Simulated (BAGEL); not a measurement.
**CH2ClNSi (SMILES N#C[SiH2]Cl), step by step**

Wanted: the energy (HF/6-31G*), then the energy (NEVPT2(2,2)/6-31G*), then a single-point energy (CASPT2(2,2)/6-31G*) of CH2ClNSi. 

The calculation is run with BAGEL 1.2.2.

1 further run of the same task is left out (set aside as unsound or not needed).

## Step 1: Starting point

The species is CH2ClNSi (6 atoms), meant as a singlet with charge 0. SMILES: `N#C[SiH2]Cl`. The C2–Si3 distance was set to 3.506 Å, away from the relaxed value. At this shape a bond of the SMILES string is far longer than usual.

Bond lengths: N1–C2 1.152 Å, Si3–Cl4 2.034 Å, Si3–H5 1.475 Å, Si3–H6 1.475 Å. Angles: Cl4–Si3–H5 110.1°, Cl4–Si3–H6 110.1°, H5–Si3–H6 112.8°.

## Step 2: A single-point energy at HF/6-31G(d) (density fitting with svp-jkfit, spherical functions) (run 1)

Contents of input.json:

```json
{ "bagel" : [

{
  "title" : "molecule",
  "basis" : "6-31gs.json",
  "df_basis" : "svp-jkfit",
  "geometry" : [
    { "atom" : "N", "xyz" : [  2.14654368, -6.96098192,  2.72768738 ] },
    { "atom" : "C", "xyz" : [  1.56658674, -5.00662717,  1.96612775 ] },
    { "atom" : "Si", "xyz" : [ -0.09902165,  0.98511423, -0.31596221 ] },
    { "atom" : "Cl", "xyz" : [ -3.57309416,  0.73396963, -1.94320537 ] },
    { "atom" : "H", "xyz" : [  1.79883030,  1.72437509, -2.21834950 ] },
    { "atom" : "H", "xyz" : [ -0.18273652,  2.72687480,  1.85797873 ] }
  ]
},
{ "title" : "hf" },
{ "title" : "print", "file" : "orbitals.molden", "orbitals" : true }

]}
```

The basis set 6-31G* is read from a file made from the Basis Set Exchange's data (not shown).

Run with:

```bash
$ BAGEL_NUM_THREADS=1 BAGEL input.json > input.out
```

Standard output:

```text
* using 1 threads per process

  ===============================================================
  ===============================================================

  *** Geometry ***

  { "atom" : "N", "xyz" : [      2.146544,     -6.960982,      2.727687 ] },
  { "atom" : "C", "xyz" : [      1.566587,     -5.006627,      1.966128 ] },
  { "atom" : "Si", "xyz" : [     -0.099022,      0.985114,     -0.315962 ] },
  { "atom" : "Cl", "xyz" : [     -3.573094,      0.733970,     -1.943205 ] },
  { "atom" : "H", "xyz" : [      1.798830,      1.724375,     -2.218349 ] },
  { "atom" : "H", "xyz" : [     -0.182737,      2.726875,      1.857979 ] },

  Number of auxiliary basis functions:      444

  Since a DF basis is specified, we compute 2- and 3-index integrals:
    o Being stored without compression. Storage requirement is 0.016 GB

  Number of basis functions:       68
  Number of electrons      :       46

    * METHOD: MOLECULE                             0.14

  *** RHF ***

  === Nuclear Repulsion ===
   147.3775099463

      * DIIS with orbital gradients will be used.

  === RHF iteration (6-31gs.json) ===
      0       -841.45419735          0.02351679           0.04
      1       -840.77234526          0.04637874           0.04
      2       -841.70492537          0.00607812           0.04
[... 12 lines of this table left out ...]
     15       -841.73108028          0.00000001           0.03
    * SCF iteration converged.

    * Permanent dipole moment:
           (    0.851350,    -4.292160,     1.468260) a.u.

    * METHOD: HF                                   0.68

    * METHOD: PRINT                                0.01

  ===============================================================
```

Wall time 1 s (1 thread of Arm Neoverse V2, shared host); peak memory 0.15 GiB.

## Step 3: A single-point energy at NEVPT2(2,2)/6-31G(d) (density fitting with svp-jkfit, spherical functions) (run 2)

Contents of input.json:

```json
{ "bagel": [

{
  "title": "molecule",
  "basis": "6-31gs.json",
  "df_basis": "svp-jkfit",
  "geometry": [
    { "atom": "N", "xyz": [     2.14654368,    -6.96098192,     2.72768738 ] },
    { "atom": "C", "xyz": [     1.56658674,    -5.00662717,     1.96612775 ] },
    { "atom": "Si", "xyz": [    -0.09902165,     0.98511423,    -0.31596221 ] },
    { "atom": "Cl", "xyz": [    -3.57309416,     0.73396963,    -1.94320537 ] },
    { "atom": "H", "xyz": [     1.79883030,     1.72437509,    -2.21834950 ] },
    { "atom": "H", "xyz": [    -0.18273652,     2.72687480,     1.85797873 ] }
  ]
},

{ "title": "hf", "charge": 0 },

{
  "title": "nevpt2",
  "nstate": 1,
  "nact": 2,
  "nclosed": 22,
  "charge": 0,
  "active": [23, 24],
  "maxiter": 200,
  "natocc": true,
  "ncore": 12
},

{ "title": "print", "file": "orbitals.molden", "orbitals": true }

]}
```

The basis set 6-31G* is read from a file made from the Basis Set Exchange's data (not shown).

Run with:

```bash
$ BAGEL_NUM_THREADS=1 BAGEL input.json > input.out
```

Standard output:

```text
* using 1 threads per process

  ===============================================================
  ===============================================================

  *** Geometry ***

[... 30 lines left out ...]
    * SCF iteration converged.
[... 1 line left out ...]
    * Permanent dipole moment:
[... 28 lines left out ...]
    * Second-order optimization converged. *
[... 9 lines left out ...]
     * ci vector, state   0, <S^2> = 0.0000
       2.     0.9252192235
       .2    -0.3794329829

  === DF-NEVPT2 calculation ===

    * 3-index integral transformation done
    * assembly done

      NEVPT2 correlation energy:   -0.4610289035      0.07

          (+0)     -0.3846883332
          (+0)'    -0.0163200032
          (+1)     -0.0205464432
          (+1)'    -0.0000000000
          (+2)     -0.0004085766
          (-1)     -0.0365385795
          (-1)'     0.0000000000
          (-2)     -0.0025269678

      NEVPT2 total energy:       -842.2326620896

    * METHOD: NEVPT2                               4.65

    * METHOD: PRINT                                0.01

  ===============================================================
```

It took 5.7 s on 1 thread of Arm Neoverse V2, shared host; peak memory 0.15 GiB.

## Step 4: A single-point energy at CASPT2(2,2)/6-31G(d) (density fitting with svp-jkfit, spherical functions) (run 3)

Contents of job.json:

```json
{ "bagel" : [

{
  "title" : "molecule",
  "basis" : "6-31gs.json",
  "df_basis" : "svp-jkfit",
  "geometry" : [
    { "atom" : "N", "xyz" : [  2.14654368, -6.96098192,  2.72768738 ] },
    { "atom" : "C", "xyz" : [  1.56658674, -5.00662717,  1.96612775 ] },
    { "atom" : "Si", "xyz" : [ -0.09902165,  0.98511423, -0.31596221 ] },
    { "atom" : "Cl", "xyz" : [ -3.57309416,  0.73396963, -1.94320537 ] },
    { "atom" : "H", "xyz" : [  1.79883030,  1.72437509, -2.21834950 ] },
    { "atom" : "H", "xyz" : [ -0.18273652,  2.72687480,  1.85797873 ] }
  ]
},
{
  "title" : "hf"
},
{
  "title" : "casscf",
  "nstate" : 1,
  "nact" : 2,
  "nclosed" : 22,
  "active" : [23, 24],
  "maxiter" : 200,
  "natocc" : true
},
{
  "title" : "print",
  "file" : "orbitals.molden",
  "orbitals" : true
},
{
  "title" : "smith",
  "method" : "caspt2",
  "ms" : true,
  "xms" : true,
  "sssr" : true,
  "shift" : 0.2,
  "shift_imag" : true,
  "ncore" : 12
}

]}
```

The basis set 6-31G* is read from a file made from the Basis Set Exchange's data (not shown).

Run with:

```bash
$ BAGEL_NUM_THREADS=1 BAGEL job.json > job.out
```

Standard output:

```text
* using 1 threads per process

  ===============================================================
  ===============================================================

  *** Geometry ***

[... 32 lines left out ...]
    * Permanent dipole moment:
[... 37 lines left out ...]
     * ci vector, state   0, <S^2> = 0.0000
[... 21 lines left out ...]
       #      aibj      arbs      arbi      airj      risj      airs      arst      rist         Etot      error   time
[... 8 lines left out ...]
      ------------------------------------------------------------------------------------------------------------------

    * CASPT2 energy : state  0     -842.2397456745
        w/o shift correction       -842.2359561727
        reference weight              0.8401196119

    * METHOD: SMITH                                0.22

  ===============================================================
```

Run time: 5.7 s. Hardware: 1 thread of Arm Neoverse V2, shared host; peak memory 0.15 GiB.

## Step 5: Results

| quantity | value |
| --- | --- |
| run 1, HF/6-31G*: total energy | -841.73108 Eh |
| run 1, HF/6-31G*: dipole moment | 11.73 D |
| run 1, HF/6-31G*: HOMO energy | -10.27 eV |
| run 1, HF/6-31G*: LUMO energy | -2.33 eV |
| run 1, HF/6-31G*: HOMO–LUMO gap | 7.94 eV |
| run 2, NEVPT2(2,2)/6-31G*: total energy | -842.23266 Eh |
| run 3, CASPT2(2,2)/6-31G*: total energy | -842.23975 Eh |

What this shows: One bond (run 1, HF/6-31G*) is far stretched, which a spin-restricted single reference describes badly; a broken-symmetry solution may lie lower.
